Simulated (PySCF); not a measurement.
# Changing the system itself: GaAs (triplet)

Aim: change spin, charge, geometry, field or solvent of GaAs (triplet), one at a time, and compare with the base run.

Computed with PySCF 2.14.0. Level: method and basis as typed in the scripts.

5 further runs of the same task are left out: 5 that didn't finish.

### 1 The starting structure

GaAs (triplet): 2 atoms, charge 0, spin multiplicity 3.

Bond lengths: Ga1–As2 2.737 Å.

### 2 The run that the others are compared with

Contents of input.py:

```python
from pyscf import gto, scf

mol = gto.M(
    atom='Ga 0 0 0; As 0 0 2.737',
    basis='6-31g',
    charge=0,
    spin=2,
    verbose=4,
)
mf = scf.UHF(mol)
mf = mf.density_fit(auxbasis='def2-universal-jkfit')
mf.kernel()
mf.analyze()
print('orbital energies (hartree):', [e[max(0, n-3):n+3].round(4) for e, n in zip(mf.mo_energy, mol.nelec)])
```

The run is started by

```console
$ OMP_NUM_THREADS=1 python input.py
```

The log of this run is left out.

Base result: E(SCF) = -4156.751257 Eh, ⟨S²⟩ = 2.596, μ = 1.26 D.

⟨S²⟩ = 2.60 against 2.00 for a pure state: the determinant is spin-contaminated. The bond length is a typed value, not an optimised one. The triplet is typed in the script; nothing here shows that it is the ground state.

### 3 Charge +2

Edit 1 changes charge: 0 → 2.

Changes to input.py since step 2:

```diff
@@ -5,3 +5,3 @@
     basis='6-31g',
-    charge=0,
+    charge=2,
     spin=2,
```

The run is started by

```console
$ OMP_NUM_THREADS=1 python input.py
```

What it wrote:

```text
PySCF version 2.14.0

[INPUT] verbose = 4
[INPUT] num. atoms = 2
[INPUT] num. electrons = 62
[INPUT] charge = 2
[INPUT] spin (= nelec alpha-beta = 2S) = 2
[INPUT] symmetry False subgroup None
[INPUT] Mole.unit = angstrom
[INPUT] Symbol           X                Y                Z      unit          X                Y                Z       unit  Magmom
[INPUT]  1 Ga     0.000000000000   0.000000000000   0.000000000000 AA    0.000000000000   0.000000000000   0.000000000000 Bohr   0.0
[INPUT]  2 As     0.000000000000   0.000000000000   2.737000000000 AA    0.000000000000   0.000000000000   5.172180402935 Bohr   0.0

nuclear repulsion = 197.788924651502
number of shells = 22
number of NR pGTOs = 180
number of NR cGTOs = 54
basis = 6-31g
ecp = {}

******** <class 'pyscf.df.df_jk.DFUHF'> ********
method = DFUHF
initial guess = minao
damping factor = 0
level_shift factor = 0
DIIS = <class 'pyscf.scf.diis.CDIIS'>
diis_start_cycle = 1
diis_space = 8
diis_damp = 0
SCF conv_tol = 1e-09
SCF conv_tol_grad = None
SCF max_cycles = 50
direct_scf = False
number electrons alpha = 32  beta = 30
Set gradient conv threshold to 3.16228e-05
******** <class 'pyscf.df.df.DF'> ********
auxbasis = def2-universal-jkfit
init E= -4155.12240363731
[... the frontier-level lines of each cycle are left out ...]

cycle= 1 E= -4155.96222872514  delta_E= -0.84  |g|= 0.205  |ddm|= 1.14
cycle= 2 E= -4156.01993348549  delta_E= -0.0577  |g|= 0.0541  |ddm|= 0.674
cycle= 3 E= -4156.02492881366  delta_E= -0.005  |g|= 0.0268  |ddm|= 0.188
cycle= 4 E= -4156.025888369  delta_E= -0.00096  |g|= 0.0116  |ddm|= 0.0613
cycle= 5 E= -4156.02636364484  delta_E= -0.000475  |g|= 0.00696  |ddm|= 0.0521
cycle= 6 E= -4156.02663832113  delta_E= -0.000275  |g|= 0.0058  |ddm|= 0.0388
cycle= 7 E= -4156.02687716196  delta_E= -0.000239  |g|= 0.00476  |ddm|= 0.0395
cycle= 8 E= -4156.02731640867  delta_E= -0.000439  |g|= 0.00126  |ddm|= 0.135
cycle= 9 E= -4156.02732778988  delta_E= -1.14e-05  |g|= 0.000391  |ddm|= 0.0159
cycle= 10 E= -4156.02732942807  delta_E= -1.64e-06  |g|= 0.000118  |ddm|= 0.00816
cycle= 11 E= -4156.02732946807  delta_E= -4e-08  |g|= 3.05e-05  |ddm|= 0.000748
cycle= 12 E= -4156.02732947575  delta_E= -7.67e-09  |g|= 9.3e-06  |ddm|= 0.000603
cycle= 13 E= -4156.02732947595  delta_E= -2.04e-10  |g|= 3.81e-06  |ddm|= 7.66e-05
Extra cycle  E= -4156.02732947599  delta_E= -4.55e-11  |g|= 2.59e-06  |ddm|= 1.15e-05
converged SCF energy = -4156.02732947599  <S^2> = 2.1039142  2S+1 = 3.0684942
**** SCF Summaries ****
Total Energy =                       -4156.027329475994520
Nuclear Repulsion Energy =             197.788924651501645
One-electron Energy =                -6162.895644287596951
Two-electron Energy =                 1809.079390160101411
Two-electron Coulomb Energy =         1963.769936157594657
DFT Exchange-Correlation Energy =     -154.690545997493246
**** MO energy ****
                             alpha | beta                alpha | beta
MO #1   energy= -433.0451893068    | -433.038977516318  occ= 1 | 1
MO #2   energy= -379.306626208394  | -379.307327133227  occ= 1 | 1
MO #3   energy= -56.7964088326752  | -56.7930730526587  occ= 1 | 1
MO #4   energy= -50.6455345749657  | -50.6418775318978  occ= 1 | 1
MO #5   energy= -50.6455345749656  | -50.6363633132378  occ= 1 | 1
MO #6   energy= -50.6439898708108  | -50.6363633132376  occ= 1 | 1
MO #7   energy= -48.6792751255187  | -48.6801544743025  occ= 1 | 1
MO #8   energy= -43.0083966164875  | -43.0084427419215  occ= 1 | 1
MO #9   energy= -43.0083621732506  | -43.0084427419214  occ= 1 | 1
MO #10  energy= -43.0083621732506  | -43.0083987378965  occ= 1 | 1
MO #11  energy= -8.51824954398208  | -8.50437484056834  occ= 1 | 1
MO #12  energy= -6.89892694979514  | -6.90166983737508  occ= 1 | 1
MO #13  energy= -6.37190561445035  | -6.3659867151666   occ= 1 | 1
MO #14  energy= -6.37147978060155  | -6.34730722453504  occ= 1 | 1
MO #15  energy= -6.37147978060154  | -6.34730722453502  occ= 1 | 1
MO #16  energy= -4.99058036150268  | -4.99056866386645  occ= 1 | 1
MO #17  energy= -4.98844110424134  | -4.98952327286032  occ= 1 | 1
MO #18  energy= -4.98844110424129  | -4.9895232728603   occ= 1 | 1
MO #19  energy= -2.58340385765166  | -2.57693880923202  occ= 1 | 1
MO #20  energy= -2.58055172809153  | -2.57229633783185  occ= 1 | 1
MO #21  energy= -2.58055172809152  | -2.57229633783185  occ= 1 | 1
MO #22  energy= -2.5723859083605   | -2.55874496068707  occ= 1 | 1
MO #23  energy= -2.57238590836049  | -2.55874496068706  occ= 1 | 1
MO #24  energy= -1.6806696812948   | -1.68108857793406  occ= 1 | 1
MO #25  energy= -1.68032531334134  | -1.68076558032025  occ= 1 | 1
MO #26  energy= -1.68032531334133  | -1.68076558032025  occ= 1 | 1
MO #27  energy= -1.6788989053156   | -1.67988110957493  occ= 1 | 1
MO #28  energy= -1.67889890531559  | -1.67988110957493  occ= 1 | 1
MO #29  energy= -1.25625628674637  | -1.07308215502559  occ= 1 | 1
MO #30  energy= -0.892193045774069 | -0.878727704071726 occ= 1 | 1
MO #31  energy= -0.811969453418567 | -0.468166967380116 occ= 1 | 0
MO #32  energy= -0.811969453418564 | -0.411995837697773 occ= 1 | 0
MO #33  energy= -0.502421490031715 | -0.411995837697772 occ= 0 | 0
MO #34  energy= -0.365929460364856 | -0.339990549997455 occ= 0 | 0
MO #35  energy= -0.365929460364852 | -0.339990549997449 occ= 0 | 0
MO #36  energy= -0.287894018466265 | -0.273922246200495 occ= 0 | 0
MO #37  energy= -0.190751876144656 | -0.185925320128053 occ= 0 | 0
MO #38  energy= -0.112061953706038 | -0.11115496699086  occ= 0 | 0
MO #39  energy= -0.106998184491003 | -0.108509513498247 occ= 0 | 0
MO #40  energy= -0.106998184490973 | -0.108509513498216 occ= 0 | 0
MO #41  energy= -0.0314796183745614 | 0.000927594541022536 occ= 0 | 0
MO #42  energy= 0.00161320862609253 | 0.061076977084424  occ= 0 | 0
MO #43  energy= 0.00161320862613705 | 0.0610769770844447 occ= 0 | 0
MO #44  energy= 0.0844983150670235 | 0.104690331437757  occ= 0 | 0
MO #45  energy= 2.35734699195125   | 2.35424438438185   occ= 0 | 0
MO #46  energy= 2.35734699195127   | 2.3542443843819    occ= 0 | 0
MO #47  energy= 2.35889288791511   | 2.35444029938709   occ= 0 | 0
MO #48  energy= 2.35889288791512   | 2.3544402993871    occ= 0 | 0
MO #49  energy= 2.37656811328049   | 2.37425507174843   occ= 0 | 0
MO #50  energy= 3.12747976687024   | 3.16385220813822   occ= 0 | 0
MO #51  energy= 3.12747976687025   | 3.16385220813824   occ= 0 | 0
MO #52  energy= 3.12762999143837   | 3.16487382549549   occ= 0 | 0
MO #53  energy= 3.1276299914384    | 3.18765686198412   occ= 0 | 0
MO #54  energy= 3.13663777007266   | 3.18765686198412   occ= 0 | 0

To work with the spin densities directly, `use mulliken_meta_spin()` only printing them here.

 ** Mulliken spin pop alpha/beta on meta-lowdin orthogonal AOs **
 ** Mulliken Spin Density (per AO)  **
spin_pop of  0 Ga 1s       -0.00000
spin_pop of  0 Ga 2s       -0.00002
spin_pop of  0 Ga 3s       -0.00088
spin_pop of  0 Ga 4s       -0.18100
spin_pop of  0 Ga 5s       -0.00174
spin_pop of  0 Ga 2px       0.00000
spin_pop of  0 Ga 2py       0.00000
spin_pop of  0 Ga 2pz       0.00000
spin_pop of  0 Ga 3px       0.00001
spin_pop of  0 Ga 3py       0.00001
spin_pop of  0 Ga 3pz       0.00001
spin_pop of  0 Ga 4px       0.01827
spin_pop of  0 Ga 4py       0.01827
spin_pop of  0 Ga 4pz       0.01215
spin_pop of  0 Ga 5px       0.00086
spin_pop of  0 Ga 5py       0.00086
spin_pop of  0 Ga 5pz       0.00189
spin_pop of  0 Ga 3dxy     -0.00001
spin_pop of  0 Ga 3dyz      0.00002
spin_pop of  0 Ga 3dz^2    -0.00008
spin_pop of  0 Ga 3dxz      0.00002
spin_pop of  0 Ga 3dx2-y2   -0.00001
spin_pop of  0 Ga 4dxy      0.00001
spin_pop of  0 Ga 4dyz      0.00001
spin_pop of  0 Ga 4dz^2     0.00003
spin_pop of  0 Ga 4dxz      0.00001
spin_pop of  0 Ga 4dx2-y2    0.00001
spin_pop of  1 As 1s        0.00000
spin_pop of  1 As 2s        0.00000
spin_pop of  1 As 3s        0.00006
spin_pop of  1 As 4s        0.03350
spin_pop of  1 As 5s       -0.00055
spin_pop of  1 As 2px       0.00000
spin_pop of  1 As 2py       0.00000
spin_pop of  1 As 2pz       0.00000
spin_pop of  1 As 3px       0.00003
spin_pop of  1 As 3py       0.00003
spin_pop of  1 As 3pz      -0.00001
spin_pop of  1 As 4px       0.96941
spin_pop of  1 As 4py       0.96941
spin_pop of  1 As 4pz       0.13488
spin_pop of  1 As 5px       0.01138
spin_pop of  1 As 5py       0.01138
spin_pop of  1 As 5pz       0.00179
spin_pop of  1 As 3dxy      0.00005
spin_pop of  1 As 3dyz      0.00003
spin_pop of  1 As 3dz^2     0.00000
spin_pop of  1 As 3dxz      0.00003
spin_pop of  1 As 3dx2-y2    0.00005
spin_pop of  1 As 4dxy     -0.00005
spin_pop of  1 As 4dyz     -0.00003
spin_pop of  1 As 4dz^2    -0.00003
spin_pop of  1 As 4dxz     -0.00003
spin_pop of  1 As 4dx2-y2   -0.00005
 ** Mulliken Spin Density (per atom)  **
spin density of  0 Ga =     -0.13131
spin density of  1 As =      2.13131
 ** Mulliken pop alpha/beta on meta-lowdin orthogonal AOs **
 ** Mulliken pop       alpha | beta **
pop of  0 Ga 1s        1.00000 | 1.00000
pop of  0 Ga 2s        0.99996 | 0.99998
pop of  0 Ga 3s        0.99864 | 0.99953
pop of  0 Ga 4s        0.74463 | 0.92562
pop of  0 Ga 5s        0.00314 | 0.00488
pop of  0 Ga 2px       1.00000 | 1.00000
pop of  0 Ga 2py       1.00000 | 1.00000
pop of  0 Ga 2pz       1.00000 | 1.00000
pop of  0 Ga 3px       0.99996 | 0.99996
pop of  0 Ga 3py       0.99996 | 0.99996
pop of  0 Ga 3pz       0.99997 | 0.99996
pop of  0 Ga 4px       0.01831 | 0.00005
pop of  0 Ga 4py       0.01831 | 0.00005
pop of  0 Ga 4pz       0.07039 | 0.05824
pop of  0 Ga 5px       0.00087 | 0.00001
pop of  0 Ga 5py       0.00087 | 0.00001
pop of  0 Ga 5pz       0.00317 | 0.00128
pop of  0 Ga 3dxy      0.99992 | 0.99993
pop of  0 Ga 3dyz      0.99988 | 0.99987
pop of  0 Ga 3dz^2     0.99938 | 0.99946
pop of  0 Ga 3dxz      0.99988 | 0.99987
pop of  0 Ga 3dx2-y2    0.99992 | 0.99993
pop of  0 Ga 4dxy      0.00008 | 0.00007
pop of  0 Ga 4dyz      0.00008 | 0.00006
pop of  0 Ga 4dz^2     0.00010 | 0.00007
pop of  0 Ga 4dxz      0.00008 | 0.00006
pop of  0 Ga 4dx2-y2    0.00008 | 0.00007
pop of  1 As 1s        1.00000 | 1.00000
pop of  1 As 2s        1.00000 | 1.00000
pop of  1 As 3s        0.99986 | 0.99980
pop of  1 As 4s        0.96867 | 0.93517
pop of  1 As 5s        0.00079 | 0.00134
pop of  1 As 2px       1.00000 | 1.00000
pop of  1 As 2py       1.00000 | 1.00000
pop of  1 As 2pz       1.00000 | 1.00000
pop of  1 As 3px       1.00000 | 0.99996
pop of  1 As 3py       1.00000 | 0.99996
pop of  1 As 3pz       0.99994 | 0.99995
pop of  1 As 4px       0.96949 | 0.00007
pop of  1 As 4py       0.96949 | 0.00007
pop of  1 As 4pz       0.20853 | 0.07366
pop of  1 As 5px       0.01142 | 0.00004
pop of  1 As 5py       0.01142 | 0.00004
pop of  1 As 5pz       0.00289 | 0.00110
pop of  1 As 3dxy      0.99996 | 0.99991
pop of  1 As 3dyz      0.99996 | 0.99993
pop of  1 As 3dz^2     0.99986 | 0.99986
pop of  1 As 3dxz      0.99996 | 0.99993
pop of  1 As 3dx2-y2    0.99996 | 0.99991
pop of  1 As 4dxy      0.00004 | 0.00009
pop of  1 As 4dyz      0.00003 | 0.00006
pop of  1 As 4dz^2     0.00009 | 0.00011
pop of  1 As 4dxz      0.00003 | 0.00006
pop of  1 As 4dx2-y2    0.00004 | 0.00009
In total            32.00000 | 30.00000
 ** Mulliken atomic charges   ( Nelec_alpha | Nelec_beta ) **
charge of  0Ga =      1.15352  (    14.85758     14.98889 )
charge of  1As =      0.84648  (    17.14242     15.01111 )

WARN: System has nonzero charge 2; the dipole moment is origin-dependent.
Location of origin: [0. 0. 0.]

Dipole moment(X, Y, Z, Debye):  0.00000,  0.00000, 10.15597
orbital energies (hartree): [array([-0.8922, -0.812 , -0.812 , -0.5024, -0.3659, -0.3659]), array([-1.6799, -1.0731, -0.8787, -0.4682, -0.412 , -0.412 ])]
```

Run time: 1.1 s. Hardware: 1 thread of Intel Xeon 6975P-C, shared host.

This run: E(SCF) = -4156.027329 Eh (+19.6991 eV from the base), 13 cycles, ⟨S²⟩ = 2.104.

The dipole of an ion depends on the origin.

[end of part 1 of 3]
